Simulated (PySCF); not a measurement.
**RbB: spin, charge, geometry and surroundings**

Aim: change spin, charge, geometry, field or solvent of RbB, one at a time, and compare with the base run.

Computed with PySCF 2.14.0. Level: method and basis as typed in the scripts.

2 further runs of the same task are left out: 1 for a known fault of the program, 1 that didn't finish.

## 1. Where the work starts

RbB: 2 atoms, charge 0, spin multiplicity 1.

Bond lengths: Rb1–B2 3.306 Å.

## 2. The run that the others are compared with

The input, input.py:

```python
from pyscf import gto, scf, mp

mol = gto.M(
    atom='Rb 0 0 0; B 0 0 3.306',
    basis='crenbl',
    ecp={'Rb': 'crenbl', 'B': 'crenbl'},
    charge=0,
    spin=0,
    verbose=4,
)
mf = scf.RHF(mol)
mf.kernel()
mp.MP2(mf).kernel()
mf.dip_moment()
print('orbital energies (hartree):', mf.mo_energy[..., max(0, mol.nelec[1]-3):mol.nelec[0]+3].round(4))
```

Started as:

```sh
$ python input.py
```

The log of this run is left out.

In short: E(SCF) = -26.275743 Eh, 10 cycles, E(MP2) − E(SCF) = -0.07214 Eh, μ = 8.75 D (of the SCF density).

The bond length is a typed value, not an optimised one.

## 3. Bond 6.612 Å

Variant 1 changes bond length: 3.306 Å → 6.612 Å.

input.py, as its differences from that of step 2:

```diff
@@ -3,3 +3,3 @@
 mol = gto.M(
-    atom='Rb 0 0 0; B 0 0 3.306',
+    atom='Rb 0 0 0; B 0 0 6.612',
     basis='crenbl',
```

Started as:

```sh
$ python input.py
```

Log (excerpt; [...] marks lines left out):

```text
[lines on the frontier levels of each cycle are left out]
PySCF version 2.14.0

[INPUT] verbose = 4
[INPUT] num. atoms = 2
[INPUT] num. electrons = 12
[INPUT] charge = 0
[INPUT] spin (= nelec alpha-beta = 2S) = 0
[INPUT] symmetry False subgroup None
[INPUT] Mole.unit = angstrom
[INPUT] Symbol           X                Y                Z      unit          X                Y                Z       unit  Magmom
[INPUT]  1 Rb     0.000000000000   0.000000000000   0.000000000000 AA    0.000000000000   0.000000000000   0.000000000000 Bohr   0.0
[INPUT]  2 B      0.000000000000   0.000000000000   6.612000000000 AA    0.000000000000   0.000000000000  12.494869135624 Bohr   0.0

nuclear repulsion = 2.16088697744102
number of shells = 18
number of NR pGTOs = 36
number of NR cGTOs = 36
basis = crenbl
ecp = {'Rb': 'crenbl', 'B': 'crenbl'}

******** <class 'pyscf.scf.hf.RHF'> ********
method = RHF
initial guess = minao
damping factor = 0
level_shift factor = 0
DIIS = <class 'pyscf.scf.diis.CDIIS'>
diis_start_cycle = 1
diis_space = 8
diis_damp = 0
SCF conv_tol = 1e-09
SCF conv_tol_grad = None
SCF max_cycles = 50
direct_scf = True
direct_scf_tol = 1e-13
Set gradient conv threshold to 3.16228e-05
Initial guess from minao.
init E= -16.3779259881845
cycle= 1 E= -26.0457018741305  delta_E= -9.67  |g|= 0.694  |ddm|= 15.2

cycle= 2 E= -26.0785989519673  delta_E= -0.0329  |g|= 0.388  |ddm|= 2.26
cycle= 3 E= -26.0614876499977  delta_E= 0.0171  |g|= 0.241  |ddm|= 2.17
cycle= 4 E= -26.1656495418276  delta_E= -0.104  |g|= 0.21  |ddm|= 2.01
cycle= 5 E= -26.2142129408021  delta_E= -0.0486  |g|= 0.0844  |ddm|= 0.533
cycle= 6 E= -26.2259222642877  delta_E= -0.0117  |g|= 0.00935  |ddm|= 0.372
cycle= 7 E= -26.2261286146999  delta_E= -0.000206  |g|= 0.00426  |ddm|= 0.0623
cycle= 8 E= -26.2261607472132  delta_E= -3.21e-05  |g|= 0.00279  |ddm|= 0.0239
cycle= 9 E= -26.2261691170725  delta_E= -8.37e-06  |g|= 0.00118  |ddm|= 0.0127
cycle= 10 E= -26.2261702664696  delta_E= -1.15e-06  |g|= 0.000371  |ddm|= 0.00445
cycle= 11 E= -26.2261703927589  delta_E= -1.26e-07  |g|= 3.89e-05  |ddm|= 0.00149
cycle= 12 E= -26.2261703941819  delta_E= -1.42e-09  |g|= 2.32e-06  |ddm|= 0.000191
cycle= 13 E= -26.2261703941995  delta_E= -1.76e-11  |g|= 2.74e-07  |ddm|= 5.92e-05
Extra cycle  E= -26.2261703941996  delta_E= -1.14e-13  |g|= 1.2e-07  |ddm|= 1.8e-06
converged SCF energy = -26.2261703941996

******** <class 'pyscf.mp.mp2.RMP2'> ********
nocc = 6, nmo = 36
E(RMP2) = -26.3244854734695  E_corr = -0.0983150792699179
E(SCS-RMP2) = -26.3365410432668  E_corr = -0.11037064906724
E_corr(same-spin) = -0.00877782237307047
E_corr(oppo-spin) = -0.0895372568968474
Dipole moment(X, Y, Z, Debye):  0.00000,  0.00000, -11.38767
orbital energies (hartree): [-0.8509 -0.4547 -0.1192 -0.0294  0.0096  0.0096]
```

It took 0.65 s on 1 thread, shared host.

Result: E(SCF) = -26.226170 Eh (+1.3489 eV from the base), 13 cycles, E(MP2) − E(SCF) = -0.09832 Eh, μ = 11.39 D (of the SCF density).

On a stretched bond a closed-shell solution can lie well above a spin-broken one, which wasn't sought.

## 4. Electric field 0.005 a.u.

Variant 2 changes electric field: none → 0.005 a.u.

input.py, as its differences from that of step 2:

```diff
@@ -11,2 +11,7 @@
 mf = scf.RHF(mol)
+field = 0.005  # electric field along z, atomic units
+h = mf.get_hcore() + field*mol.intor('int1e_r')[2]
+mf.get_hcore = lambda *args: h
+e_nuc = mol.energy_nuc() - field*mol.atom_charges() @ mol.atom_coords()[:, 2]
+mf.energy_nuc = lambda *args: e_nuc
 mf.kernel()
```

Started as:

```sh
$ python input.py
```

Log (excerpt; [...] marks lines left out):

```text
[lines on the frontier levels of each cycle are left out]
[... 11 set-up lines left out, the same as in an earlier log ...]
[INPUT]  2 B      0.000000000000   0.000000000000   3.306000000000 AA    0.000000000000   0.000000000000   6.247434567812 Bohr   0.0
[... 1 set-up line left out, the same as in an earlier log ...]
nuclear repulsion = 4.32177395488203
[... 22 set-up lines left out, the same as in an earlier log ...]
init E= -16.4056369195638
cycle= 1 E= -26.0980053971026  delta_E= -9.69  |g|= 0.705  |ddm|= 15.2
cycle= 2 E= -26.1859389535402  delta_E= -0.0879  |g|= 0.326  |ddm|= 1.99
cycle= 3 E= -26.2536107147867  delta_E= -0.0677  |g|= 0.0841  |ddm|= 1.09
cycle= 4 E= -26.2624723117901  delta_E= -0.00886  |g|= 0.0243  |ddm|= 0.401
cycle= 5 E= -26.2630330252442  delta_E= -0.000561  |g|= 0.00542  |ddm|= 0.174
cycle= 6 E= -26.2630899739574  delta_E= -5.69e-05  |g|= 0.000678  |ddm|= 0.0964
cycle= 7 E= -26.2630913629689  delta_E= -1.39e-06  |g|= 0.000143  |ddm|= 0.0148
cycle= 8 E= -26.2630914219361  delta_E= -5.9e-08  |g|= 4.74e-05  |ddm|= 0.00164
cycle= 9 E= -26.2630914283062  delta_E= -6.37e-09  |g|= 1.18e-05  |ddm|= 0.000676
cycle= 10 E= -26.2630914286551  delta_E= -3.49e-10  |g|= 2.6e-06  |ddm|= 0.000126
Extra cycle  E= -26.2630914286643  delta_E= -9.27e-12  |g|= 9.01e-07  |ddm|= 2.26e-05
converged SCF energy = -26.2630914286643

******** <class 'pyscf.mp.mp2.RMP2'> ********
nocc = 6, nmo = 36
E(RMP2) = -26.3441964122573  E_corr = -0.0811049835929266
E(SCS-RMP2) = -26.3523321614965  E_corr = -0.0892407328321043
E_corr(same-spin) = -0.00932913170700872
E_corr(oppo-spin) = -0.0717758518859179
Dipole moment(X, Y, Z, Debye):  0.00000, -0.00000, -3.75891
orbital energies (hartree): [-0.7963 -0.4485 -0.1428 -0.0166  0.0176  0.0176]
```

Wall time 0.63 s (1 thread, shared host).

Outcome: E(SCF) = -26.263091 Eh (+0.3443 eV from the base), 10 cycles, E(MP2) − E(SCF) = -0.08110 Eh, μ = 3.76 D (of the SCF density).

## 5. Charge +2 (UHF)

Variant 3 changes charge: 0 → 2; SCF type: RHF → UHF.

The input, input.py:

```python
from pyscf import gto, scf, mp

mol = gto.M(
    atom='Rb 0 0 0; B 0 0 3.306',
    basis='crenbl',
    ecp={'Rb': 'crenbl', 'B': 'crenbl'},
    charge=2,
    spin=0,
    verbose=4,
)
mf = scf.UHF(mol)
mf.kernel()
mp.MP2(mf).kernel()
mf.dip_moment()
print('orbital energies (hartree):', [e[max(0, n-3):n+3].round(4) for e, n in zip(mf.mo_energy, mol.nelec)])
```

Started as:

```sh
$ python input.py
```

Log:

```text
[... 4 set-up lines left out, the same as in an earlier log ...]
[INPUT] num. electrons = 10
[INPUT] charge = 2
[... 14 set-up lines left out, the same as in an earlier log ...]
******** <class 'pyscf.scf.uhf.UHF'> ********
method = UHF
[... 12 set-up lines left out, the same as in an earlier log ...]
number electrons alpha = 5  beta = 5
[... 1 set-up line left out, the same as in an earlier log ...]
init E= -16.4102387372998
[... the frontier-level lines of each cycle are left out ...]
cycle= 1 E= -25.6781053893639  delta_E= -9.27  |g|= 0.493  |ddm|= 11.2
cycle= 2 E= -25.7181890033221  delta_E= -0.0401  |g|= 0.0321  |ddm|= 0.414
cycle= 3 E= -25.7193336563717  delta_E= -0.00114  |g|= 0.00543  |ddm|= 0.0736
cycle= 4 E= -25.7193758474253  delta_E= -4.22e-05  |g|= 0.000391  |ddm|= 0.0221
cycle= 5 E= -25.7193759896635  delta_E= -1.42e-07  |g|= 4.85e-05  |ddm|= 0.00197
cycle= 6 E= -25.7193759925831  delta_E= -2.92e-09  |g|= 4.31e-06  |ddm|= 0.000329
cycle= 7 E= -25.7193759926102  delta_E= -2.71e-11  |g|= 8.03e-07  |ddm|= 1.38e-05
Extra cycle  E= -25.7193759926111  delta_E= -8.95e-13  |g|= 3.39e-07  |ddm|= 2.77e-06
converged SCF energy = -25.7193759926111  <S^2> = 7.8893594e-09  2S+1 = 1

******** <class 'pyscf.mp.ump2.UMP2'> ********
nocc = (np.int64(5), np.int64(5)), nmo = (36, 36)
E(UMP2) = -25.775459535829  E_corr = -0.0560835432179125
E(SCS-UMP2) = -25.7826696774505  E_corr = -0.0632936848394837
E_corr(same-spin) = -0.00462296194847455
E_corr(oppo-spin) = -0.0514605812694379

WARN: System has nonzero charge 2; the dipole moment is origin-dependent.
Location of origin: [0. 0. 0.]

Dipole moment(X, Y, Z, Debye): -0.00000, -0.00000, 16.42286
orbital energies (hartree): [array([-1.161 , -1.161 , -1.0281, -0.438 , -0.4304, -0.4304]), array([-1.161 , -1.161 , -1.0281, -0.438 , -0.4304, -0.4304])]
```

Run time: 0.66 s. Hardware: 1 thread, shared host.

Result: E(SCF) = -25.719376 Eh (+15.1395 eV from the base), 7 cycles, E(MP2) − E(SCF) = -0.05608 Eh.

The dipole of an ion depends on the origin.

## 6. Triplet (UHF)

Variant 4 changes spin (2S): 0 → 2; SCF type: RHF → UHF.

The input, input.py:

```python
from pyscf import gto, scf, mp

mol = gto.M(
    atom='Rb 0 0 0; B 0 0 3.306',
    basis='crenbl',
    ecp={'Rb': 'crenbl', 'B': 'crenbl'},
    charge=0,
    spin=2,
    verbose=4,
)
mf = scf.UHF(mol)
mf.kernel()
mp.MP2(mf).kernel()
mf.dip_moment()
print('orbital energies (hartree):', [e[max(0, n-3):n+3].round(4) for e, n in zip(mf.mo_energy, mol.nelec)])
```

Started as:

```sh
$ python input.py
```

Log:

```text
[... 6 set-up lines left out, the same as in an earlier log ...]
[INPUT] spin (= nelec alpha-beta = 2S) = 2
[... 27 set-up lines left out, the same as in an earlier log ...]
number electrons alpha = 7  beta = 5
[... 1 set-up line left out, the same as in an earlier log ...]
init E= -16.405167253476

[... the frontier-level lines of each cycle are left out ...]

cycle= 1 E= -26.2272917598437  delta_E= -9.82  |g|= 0.488  |ddm|=   11
cycle= 2 E= -26.3017392992828  delta_E= -0.0744  |g|= 0.0692  |ddm|= 0.626
cycle= 3 E= -26.3094212086912  delta_E= -0.00768  |g|= 0.0236  |ddm|= 0.216
cycle= 4 E= -26.3115026056294  delta_E= -0.00208  |g|= 0.0144  |ddm|= 0.116
cycle= 5 E= -26.3126158135967  delta_E= -0.00111  |g|= 0.00731  |ddm|= 0.112
cycle= 6 E= -26.3130675656476  delta_E= -0.000452  |g|= 0.00489  |ddm|= 0.0676
cycle= 7 E= -26.3133137736396  delta_E= -0.000246  |g|= 0.00272  |ddm|= 0.0669
cycle= 8 E= -26.3134329374008  delta_E= -0.000119  |g|= 0.00189  |ddm|= 0.053
cycle= 9 E= -26.3134851730905  delta_E= -5.22e-05  |g|= 0.00165  |ddm|= 0.0262
cycle= 10 E= -26.3135765028676  delta_E= -9.13e-05  |g|= 0.000957  |ddm|= 0.0629
cycle= 11 E= -26.3136077324784  delta_E= -3.12e-05  |g|= 0.000337  |ddm|= 0.0523
cycle= 12 E= -26.3136091800541  delta_E= -1.45e-06  |g|= 8.79e-05  |ddm|= 0.0142
cycle= 13 E= -26.3136092352298  delta_E= -5.52e-08  |g|= 1.65e-05  |ddm|= 0.00153
cycle= 14 E= -26.313609237286  delta_E= -2.06e-09  |g|= 5.9e-06  |ddm|= 0.000264
cycle= 15 E= -26.3136092374328  delta_E= -1.47e-10  |g|= 3.74e-06  |ddm|= 0.000147
Extra cycle  E= -26.3136092374638  delta_E= -3.09e-11  |g|= 1.52e-06  |ddm|= 2.19e-05
converged SCF energy = -26.3136092374638  <S^2> = 2.0140186  2S+1 = 3.0093312

******** <class 'pyscf.mp.ump2.UMP2'> ********
nocc = (np.int64(7), np.int64(5)), nmo = (36, 36)
E(UMP2) = -26.3672806771252  E_corr = -0.0536714396614485
E(SCS-UMP2) = -26.3680653303357  E_corr = -0.0544560928718947
E_corr(same-spin) = -0.0114803477559733
E_corr(oppo-spin) = -0.0421910919054752
Dipole moment(X, Y, Z, Debye): -0.00000,  0.00000, -9.96914
orbital energies (hartree): [array([-0.4761, -0.2053, -0.1646, -0.0097,  0.0145,  0.02  ]), array([-0.8188, -0.8146, -0.33  , -0.0087,  0.0187,  0.0208])]
```

Wall time 0.69 s (1 thread, shared host).

Result: E(SCF) = -26.313609 Eh (-1.0304 eV from the base), 15 cycles, E(MP2) − E(SCF) = -0.05367 Eh, ⟨S²⟩ = 2.014, μ = 9.97 D (of the SCF density).

## 7. Side by side

| run | E(SCF) (hartree) | from base (eV) | cycles | gap, α spin (eV) | SCF dipole (D) | after the SCF |
| --- | --- | --- | --- | --- | --- | --- |
| base | -26.275743 | 0 | 10 | 4.01 | 8.75 | MP2 correlation -1.963 eV |
| bond 6.612 Å | -26.226170 | +1.3489 | 13 | 2.44 | 11.39 | MP2 correlation -2.675 eV |
| electric field 0.005 a.u. | -26.263091 | +0.3443 | 10 | 3.43 | 3.76 | MP2 correlation -2.207 eV |
| charge +2 (UHF) | -25.719376 | +15.1395 | 7 | 16.06 | n/a | MP2 correlation -1.526 eV |
| triplet (UHF) | -26.313609 | -1.0304 | 15 | 4.22 | 9.97 | MP2 correlation -1.460 eV |

**Reading.** The largest comparable shift of the SCF energy, +1.349 eV, comes with the run “bond 6.612 Å”. The triplet solution found lies 1.03 eV below the base singlet at this geometry and level, so the base is not the lowest spin state. With bond 6.612 Å the frontier gap moves by over 1.5 eV, which can mean another electronic state rather than the bond length alone.
